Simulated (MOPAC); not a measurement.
**C6H16N+ (SMILES CC[NH+](CC)CC) at AM1**

Aim: the electrostatic solvation energy at fixed shape (COSMO, acetone) of C6H16N+ at AM1, from 2 runs. 

Program for the calculation: MOPAC 23.2.5.

5 further runs of the same task are left out: 1 that didn't finish, 4 set aside as unsound or not needed.

## Step 1: Starting point

The species is C6H16N+ (23 atoms), meant as a singlet with charge +1. As SMILES, `CC[NH+](CC)CC`. The coordinates come from a PBE0-D4/def2-TZVP relaxation. This is one conformer, not always the lowest.

Some bond lengths: C1–C2 1.509 Å, C2–N3 1.502 Å, N3–C4 1.502 Å, C4–C5 1.509 Å, N3–C6 1.502 Å, C6–C7 1.509 Å, C1–H8 1.091 Å, C1–H9 1.091 Å, C1–H10 1.093 Å, C2–H11 1.089 Å, C2–H12 1.091 Å, N3–H13 1.023 Å, C4–H14 1.089 Å, C4–H15 1.091 Å, C5–H16 1.091 Å, C5–H17 1.093 Å. Some angles: C1–C2–N3 112.4°, C2–N3–C4 111.8°, C2–N3–C6 111.8°, C4–N3–C6 111.8°, N3–C4–C5 112.4°, N3–C6–C7 112.4°, C1–C2–H11 110.7°, C1–C2–H12 112.5°, N3–C2–H11 106.9°, N3–C2–H12 106.1°.

## Step 2: Energy and gradient at AM1

Input file mol.mop:

```
AM1 DISP BONDS CHARGE=1 GRADIENTS 1SCF AUX(PRECISION=9) THREADS=1
C6H16N charge 1

C     -2.097300 1     1.226200 1    -0.567600 1
C     -1.485600 1     0.134200 1     0.275400 1
N     -0.007600 1    -0.005700 1     0.046000 1
C      0.484400 1    -1.379300 1     0.403200 1
C      0.158000 1    -2.400600 1    -0.658800 1
C      0.770600 1     1.067000 1     0.753200 1
C      2.117800 1     1.312300 1     0.118900 1
H     -1.688500 1     2.213700 1    -0.349100 1
H     -3.168100 1     1.268500 1    -0.365200 1
H     -1.976600 1     1.022900 1    -1.634700 1
H     -1.935500 1    -0.829900 1     0.041200 1
H     -1.609900 1     0.313900 1     1.344800 1
H      0.153200 1     0.118900 1    -0.956200 1
H      1.561800 1    -1.303400 1     0.545200 1
H      0.033000 1    -1.621100 1     1.367100 1
H     -0.914300 1    -2.522300 1    -0.818500 1
H      0.630400 1    -2.151300 1    -1.612300 1
H      0.549600 1    -3.369600 1    -0.347100 1
H      0.162500 1     1.970400 1     0.725800 1
H      0.851700 1     0.745900 1     1.793300 1
H      2.017400 1     1.647300 1    -0.916600 1
H      2.625900 1     2.105900 1     0.668100 1
H      2.767100 1     0.436000 1     0.143900 1
```

Launch:

```
$ mopac mol.mop
```

mol.out:

```text
MOPAC v23.2.5
AM1 CALCULATION RESULTS
[...]
           Empirical Formula: C6 H16 N  =    23 atoms
      MOLECULAR POINT GROUP   :   C3
[...]
     SCF FIELD WAS ACHIEVED
[...]
                              SUM =        133.77783 KCAL/MOL = FINAL HEAT OF FORMATION
          TOTAL ENERGY            =      -1189.35698 EV
          ELECTRONIC ENERGY       =      -6072.44703 EV
          CORE-CORE REPULSION     =       4883.09005 EV
          COSMO AREA              =        164.62 SQUARE ANGSTROMS
          COSMO VOLUME            =        163.60 CUBIC ANGSTROMS
          GRADIENT NORM           =        119.08245          =       24.83041 PER ATOM
          IONIZATION POTENTIAL    =         16.598107 EV
          HOMO LUMO ENERGIES (EV) =        -16.598 -3.995
          NO. OF FILLED LEVELS    =         22
          MOLECULAR WEIGHT        =        102.1991         POINT GROUP:  C3
[...]
                             CARTESIAN COORDINATES
   1    C       -2.097300000     1.226200000    -0.567600000
   2    C       -1.485600000     0.134200000     0.275400000
   3    N       -0.007600000    -0.005700000     0.046000000
   4    C        0.484400000    -1.379300000     0.403200000
   5    C        0.158000000    -2.400600000    -0.658800000
   6    C        0.770600000     1.067000000     0.753200000
   7    C        2.117800000     1.312300000     0.118900000
   8    H       -1.688500000     2.213700000    -0.349100000
   9    H       -3.168100000     1.268500000    -0.365200000
  10    H       -1.976600000     1.022900000    -1.634700000
  11    H       -1.935500000    -0.829900000     0.041200000
  12    H       -1.609900000     0.313900000     1.344800000
  13    H        0.153200000     0.118900000    -0.956200000
[...]
              NET ATOMIC CHARGES AND DIPOLE CONTRIBUTIONS
  ATOM NO.   TYPE          CHARGE      No. of ELECS.   s-Pop       p-Pop
    1          C          -0.249298        4.2493     1.21803     3.03127
    2          C          -0.107975        4.1080     1.24072     2.86726
    3          N          -0.028494        5.0285     1.49008     3.53841
    4          C          -0.108022        4.1080     1.24071     2.86732
    5          C          -0.249328        4.2493     1.21805     3.03128
    6          C          -0.108007        4.1080     1.24072     2.86729
    7          C          -0.249322        4.2493     1.21806     3.03126
    8          H           0.105587        0.8944     0.89441
    9          H           0.138627        0.8614     0.86137
   10          H           0.104828        0.8952     0.89517
   11          H           0.137129        0.8629     0.86287
   12          H           0.135534        0.8645     0.86447
[...]
 DIPOLE           X         Y         Z       TOTAL
 POINT-CHG.    -0.074    -0.056     0.453     0.463
 HYBRID         0.030     0.023    -0.188     0.192
 SUM           -0.043    -0.033     0.265     0.271
[...]
 * JOB ENDED NORMALLY *
[...]
```

Wall time 0.06 s (1 thread of Arm Neoverse N1, shared host).

## Step 3: The energy at AM1 (COSMO acetone)

Input file c6h16n.mop:

```
AM1 EPS=20.5 1SCF CHARGE=1 AUX(PRECISION=6) THREADS=1
C6H16N charge 1

C     0.000000  0    0.000000  0    0.000000  0   0   0   0
C     1.509069  1    0.000000  0    0.000000  0   1   0   0
N     1.502225  1  112.389260  1    0.000000  0   2   1   0
C     1.502143  1  111.783280  1 -156.262090  1   3   2   1
C     1.509117  1  112.374590  1   77.655940  1   4   3   2
C     1.502136  1  111.800320  1 -156.151160  1   3   4   5
C     1.509124  1  112.375270  1   77.544610  1   6   3   4
H     1.090879  1  113.032730  1  -61.743290  1   1   2   3
H     1.090581  1  107.197280  1  119.887230  1   1   8   2
H     1.092978  1  107.267820  1 -116.730160  1   1   9   8
H     1.089380  1  106.922570  1 -160.836490  1   2   3   6
H     1.091494  1  108.017360  1 -113.792080  1   2  11   3
H     1.022637  1  107.032730  1  -39.361520  1   3   6   7
H     1.089365  1  106.931010  1   82.362190  1   4   3  13
H     1.091482  1  108.019720  1 -113.806030  1   4  14   3
H     1.090936  1  113.023130  1  178.853060  1   5   4  14
H     1.092920  1  108.819340  1 -107.555020  1   5  16  11
H     1.090628  1  107.196410  1 -115.703750  1   5  16  17
H     1.089343  1  106.928860  1   82.258670  1   6   3  13
H     1.091554  1  108.022930  1 -113.800030  1   6  19   3
H     1.092962  1  111.470940  1  -58.225860  1   7   6  19
H     1.090682  1  107.267840  1 -119.023600  1   7  21   6
H     1.090925  1  107.197150  1  116.733020  1   7  22  21
```

Launch:

```
$ mopac c6h16n.mop
```

c6h16n.out, shortened:

```text
MOPAC v23.2.5
AM1 CALCULATION RESULTS
[...]
           Empirical Formula: C6 H16 N  =    23 atoms
      MOLECULAR POINT GROUP   :   C3
[...]
     SCF FIELD WAS ACHIEVED
[...]
          FINAL HEAT OF FORMATION =         86.05923 KCAL/MOL =     360.07180 KJ/MOL
          VAN DER WAALS AREA      =        164.62 SQUARE ANGSTROMS
          DIELECTRIC ENERGY       =         -2.08770 EV
          COSMO AREA              =        164.62 SQUARE ANGSTROMS
          COSMO VOLUME            =        163.38 CUBIC ANGSTROMS
          IONIZATION POTENTIAL    =         12.643624 EV
          HOMO LUMO ENERGIES (EV) =        -12.644  0.107
          NO. OF FILLED LEVELS    =         22
          MOLECULAR WEIGHT        =        102.1991         POINT GROUP:  C3
[...]
                             CARTESIAN COORDINATES
   1    C        0.000000000     0.000000000     0.000000000
   2    C        1.509069000     0.000000000     0.000000000
   3    N        2.081262093     1.388983446     0.000000000
   4    C        3.474205206     1.418046950    -0.561514373
[...]
              NET ATOMIC CHARGES AND DIPOLE CONTRIBUTIONS
  ATOM NO.   TYPE          CHARGE      No. of ELECS.   s-Pop       p-Pop
    1          C          -0.246067        4.2461     1.21744     3.02863
    2          C          -0.110087        4.1101     1.23997     2.87011
    3          N          -0.029378        5.0294     1.48801     3.54137
    4          C          -0.109889        4.1099     1.23993     2.86996
    5          C          -0.246206        4.2462     1.21747     3.02873
    6          C          -0.110156        4.1102     1.23998     2.87017
    7          C          -0.246339        4.2463     1.21750     3.02884
    8          H           0.102358        0.8976     0.89764
    9          H           0.120728        0.8793     0.87927
   10          H           0.103587        0.8964     0.89641
   11          H           0.141813        0.8582     0.85819
   12          H           0.146076        0.8539     0.85392
[...]
 DIPOLE           X         Y         Z       TOTAL
 POINT-CHG.     0.373    -0.360     0.396     0.652
 HYBRID        -0.144     0.139    -0.153     0.253
 SUM            0.228    -0.221     0.243     0.400
[...]
 * JOB ENDED NORMALLY *
[...]
```

It took 0.06 s on 1 thread of Arm Neoverse N1, shared host.

## Step 4: Results

Level: AM1.

| quantity | value |
| --- | --- |
| gas phase: total energy | -43.70806 Eh |
| gas phase: HOMO energy | -16.60 eV |
| gas phase: LUMO energy | -4.00 eV |
| gas phase: HOMO–LUMO gap | 12.60 eV |
| gas phase: heat of formation at this unrelaxed shape | 133.8 kcal/mol |
| gas phase: largest force on an atom | 1.417 eV/Å |
| COSMO, acetone: HOMO energy | -12.64 eV |
| COSMO, acetone: LUMO energy | 0.11 eV |
| COSMO, acetone: HOMO–LUMO gap | 12.75 eV |
| COSMO, acetone: heat of formation | 86.1 kcal/mol |
| energy change from gas to solvent at fixed shape | -2.069 eV |

What this shows: The solvent model (COSMO, acetone) lowers the energy by 2.07 eV (−48 kcal/mol) at the same shape. It holds the electrostatic part alone, without cavity or dispersion terms. The largest force (gas phase) is 1.42 eV/Å: the shape isn't a stationary point for this species at this level.
